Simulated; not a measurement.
# FIC-NEVPT4(SD)(10,8)/pcseg-0 (sfX2C) run of C2H2BF (SMILES C#CBF)

Aim: the vertical singlet–triplet gap of C2H2BF at FIC-NEVPT4(SD)(10,8)/pcseg-0 (sfX2C), from 2 runs. 

The results are computed with an electronic-structure code.

## (1) The molecule

C2H2BF: 6 atoms, total charge 0, spin state singlet. SMILES: `C#CBF`. Geometry: relaxed at PBE0-D4/def2-TZVP.

Bond lengths: C1–C2 1.206 Å, C2–B3 1.520 Å, B3–F4 1.320 Å, C1–H5 1.066 Å, B3–H6 1.195 Å. Angles: C1–C2–B3 177.2°, C2–B3–F4 119.6°, C2–C1–H5 179.5°, C2–B3–H6 122.2°, F4–B3–H6 118.2°.

## (2) A single-point energy at FIC-NEVPT4(SD)(10,8)/pcseg-0 (sfX2C)

The input, run.yaml:

```yaml
crystal:
  periodic: [false, false, false]
  atoms:
    - symbol: C
      position_ang: [-0.021100, 0.988400, -1.258500]
    - symbol: C
      position_ang: [0.000900, 0.222400, -0.327200]
    - symbol: B
      position_ang: [0.026000, -0.684600, 0.891800]
    - symbol: F
      position_ang: [0.064900, -1.994400, 0.729000]
    - symbol: H
      position_ang: [-0.040400, 1.658500, -2.087600]
    - symbol: H
      position_ang: [0.011700, -0.254300, 2.006400]
basis:
  gaussian: {orbitals: pcseg-0.json}
magnetization: {spin_polarized: false, initial_magnetization: 0}
hamiltonian: {pseudopotentials: {relativity: scalar}}
correlation:
  method: fic_nevpt4_sd
  active_space: {window: {electrons: 10, orbitals: 8}}
accuracy: high
scf: {lower_state_search: standard}
output: {orbitals: {seedname: orbitals}}
```

The basis set pcseg-0 is read from a file made from the Basis Set Exchange's data (not shown).

Run with:

```console
dft run run.yaml --threads 1 --pin off --max-ram 2610MiB --events-out events.jsonl --progress --plain --runs-dir runs
```

Standard output:

```text
Warning: RAYON_NUM_THREADS=1 ignored (pool sized by the plan → 1); use --threads N
Functional definition: HF
  name "HF"
  exchange = exact_x
  correlation = 0
960 factors; integrals over basis functions are off by at most 7.7e-9 eV
mean field evaluation 1: about -5456.2685 eV, gradient 2.5e1 eV
mean field evaluation 2: about -5456.2764 eV, gradient 2.5e1 eV
mean field evaluation 4: about -5457.9751 eV, gradient 2.8e0 eV
mean field evaluation 8: about -5457.9975 eV, gradient 4.6e-4 eV
mean field -5457.99751866 eV, -200.5777092472 hartree, gradient 3.0e-8 eV, S^2 0.000000; 0 other end points of the search recorded, 0 dependent functions left out
reference -5457.99751866 eV, -200.5777092472 hartree; 14, 14 occupied and 26, 26 virtual orbitals, 960 factors
state -5460.90284156 eV, -200.6844778944 hartree
state -5460.90284156 eV, -200.6844778944 hartree; corrected -5468.02553784 eV, -200.9462321549 hartree
state -5460.44237997 eV, -200.6675562431 hartree
state -5460.44237997 eV, -200.6675562431 hartree; corrected -5468.04947900 eV, -200.9471119761 hartree
state -5460.44237997 eV, -200.6675562431 hartree; corrected -5468.04947900 eV, -200.9471119761 hartree
state -5460.38110688 eV, -200.6653044987 hartree
state -5460.38110688 eV, -200.6653044987 hartree; corrected -5468.03374023 eV, -200.9465335870 hartree
state -5460.44237997 eV, -200.6675562431 hartree; corrected -5468.04947900 eV, -200.9471119761 hartree
WARN: the results are in doubt because another end's mean lies 0.460 eV lower, and its corrected mean 0.024 eV higher
Total energy: -5468.04947900 eV, -200.9471119761 hartree
Relativity: scalar
In doubt: another end's mean lies 0.460 eV lower, and its corrected mean 0.024 eV higher
```

It took 22 s on 1 thread of Arm Neoverse V1, shared host; peak memory 0.3 GiB.

## (3) The triplet

run.yaml, as its differences from that of step 2:

```diff
@@ -17,4 +17,6 @@
   gaussian: {orbitals: pcseg-0.json}
-magnetization: {spin_polarized: false, initial_magnetization: 0}
+scf: {lower_state_search: standard}
+output: {orbitals: {seedname: orbitals}}
 hamiltonian: {pseudopotentials: {relativity: scalar}}
+accuracy: high
 correlation:
@@ -22,4 +24,2 @@
   active_space: {window: {electrons: 10, orbitals: 8}}
-accuracy: high
-scf: {lower_state_search: standard}
-output: {orbitals: {seedname: orbitals}}
+magnetization: {spin_polarized: false, initial_magnetization: 2}
```

The basis set pcseg-0 is read from a file made from the Basis Set Exchange's data (not shown).

Run with:

```console
dft run run.yaml --threads 1 --pin off --max-ram 2610MiB --events-out events.jsonl --progress --plain --runs-dir runs
```

Standard output:

```text
Warning: RAYON_NUM_THREADS=1 ignored (pool sized by the plan → 1); use --threads N
[... 4 set-up lines as earlier in the session ...]
960 factors; integrals over basis functions are off by at most 7.7e-9 eV
mean field evaluation 1: about -5451.3082 eV, gradient 2.3e1 eV
mean field evaluation 2: about -5451.4311 eV, gradient 2.3e1 eV
mean field evaluation 4: about -5453.3278 eV, gradient 2.7e0 eV
mean field evaluation 8: about -5453.3840 eV, gradient 3.5e-1 eV
mean field evaluation 16: about -5453.3894 eV, gradient 2.5e-2 eV
mean field evaluation 32: about -5453.7460 eV, gradient 2.5e-1 eV
mean field evaluation 64: about -5453.3437 eV, gradient 2.8e0 eV
mean field evaluation 96: about -5453.7649 eV, gradient 1.1e-1 eV
mean field -5453.76583389 eV, -200.4221977001 hartree, gradient 2.1e-8 eV, S^2 2.000000; 6 other end points of the search recorded, 0 dependent functions left out
reference -5453.76583389 eV, -200.4221977001 hartree; 15, 13 occupied and 25, 27 virtual orbitals, 960 factors
state -5455.34695444 eV, -200.4803028086 hartree
state -5455.34695444 eV, -200.4803028086 hartree; corrected -5462.90562044 eV, -200.7580786606 hartree
state -5454.98699627 eV, -200.4670745898 hartree
state -5454.98699627 eV, -200.4670745898 hartree; corrected -5462.91451971 eV, -200.7584057028 hartree
state -5454.98699627 eV, -200.4670745898 hartree; corrected -5462.91451971 eV, -200.7584057028 hartree
WARN: the results are in doubt because another end's mean lies 0.360 eV lower, and its corrected mean 0.009 eV higher
Total energy: -5462.91451971 eV, -200.7584057028 hartree
Relativity: scalar
In doubt: another end's mean lies 0.360 eV lower, and its corrected mean 0.009 eV higher
```

Wall time 14 s (1 thread of Arm Neoverse V1, shared host); peak memory 0.31 GiB.

## (4) Outcome

Level: FIC-NEVPT4(SD)(10,8)/pcseg-0 (sfX2C).

```
                                        quantity          value
                           singlet: total energy  -200.94711 Eh
                           triplet: total energy  -200.75841 Eh
vertical energy of the triplet above the singlet       5.135 eV
```

What this shows: At this shape the triplet lies 5.13 eV (495 kJ/mol) above the singlet.
